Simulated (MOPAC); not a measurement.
**A MOPAC job on GaH2BrCl− (SMILES [Cl][GaH2-][Br])**

Aim: a structure relaxation of GaH2BrCl−.

Program for the calculation: MOPAC 23.2.5.

6 further runs of the same task are left out: 3 that didn't finish, 3 set aside as unsound or not needed.

## Step 1: The system as given

GaH2BrCl− has 5 atoms, charge -1, and is taken as a singlet. SMILES: `[Cl][GaH2-][Br]`. Geometry: a GFN2-xTB relaxation, a rough one for these elements and not checked as a minimum. The run starts from this shape.

Bond lengths: Cl1–Ga2 2.141 Å, Ga2–Br3 2.318 Å, Ga2–H4 1.575 Å, Ga2–H5 1.575 Å. Angles: Cl1–Ga2–Br3 110.6°, Cl1–Ga2–H4 110.5°, Cl1–Ga2–H5 110.6°, Br3–Ga2–H4 106.3°, Br3–Ga2–H5 106.3°, H4–Ga2–H5 112.5°.

## Step 2: The run

Input file input.mop:

```
PM3 BFGS B3LYP GNORM=0.1 ITRY=97 NOMM EPS=4.71 SCFCRT=0.01 CYCLES=30 CHARGE=-1 AUX(PRECISION=9) THREADS=1


Cl    0.000000  0    0.000000  0    0.000000  0   0   0   0
Ga    2.140589  1    0.000000  0    0.000000  0   1   0   0
Br    2.318016  1  110.592370  1    0.000000  0   2   1   0
H     1.574722  1  110.459800  1  117.387480  1   2   1   3
H     1.574833  1  112.478130  1 -124.047490  1   2   4   1
```

Run with:

```sh
$ mopac input.mop
```

input.out:

```text
MOPAC v23.2.5
PM3 CALCULATION RESULTS

 *  PM3        - The PM3 Hamiltonian to be used
 *  NOMM       - DO NOT MAKE MM CORRECTION TO CONH BARRIER
 *
 *
 *
 *                 CHARGE ON SYSTEM = -1
 *
 *
 *
 *  EPS=4.71   - USE COSMO IMPLICIT SOLVATION MODEL
 *  BFGS       - USE THE BFGS GEOMETRY OPTIMIZER
 *  THREADS=1  - MULTI-THREADING NOT USED
 *  CYCLES=    - DO A MAXIMUM OF 30 STEPS
 *  GNORM      - EXIT WHEN GRADIENT NORM DROPS BELOW 0.100
 *  SCFCRT     - DEFAULT SCF CRITERION REPLACED BY   0.100E-01
 *  ITRY=      - DO A MAXIMUM OF    97 ITERATIONS FOR SCF
 *  AUX        - OUTPUT AUXILIARY INFORMATION

          UNRECOGNIZED KEY-WORDS: (B3LYP)

          IF THESE ARE DEBUG KEYWORDS, ADD THE KEYWORD "DEBUG".
 *
 *  Errors detected in keywords.  Job stopped here to avoid wasting time.
 *

 *                                                                            *
 *     Error and normal termination messages reported in this calculation     *
 *                                                                            *
 * UNRECOGNIZED KEY-WORDS: (B3LYP)                                            *
 * IF THESE ARE DEBUG KEYWORDS, ADD THE KEYWORD "DEBUG".                      *
 * JOB ENDED NORMALLY                                                         *
 *                                                                            *

 TOTAL JOB TIME:             0.00 SECONDS

 == MOPAC DONE ==
```

Run time: 0.02 s. Hardware: 1 thread of AMD EPYC 9R14 (Zen 4), shared host.

## Step 3: Diagnosis

The input was rejected.

The telling line is `UNRECOGNIZED KEY-WORDS:`. What is wrong: the input text is malformed or holds a word that the program doesn't know.
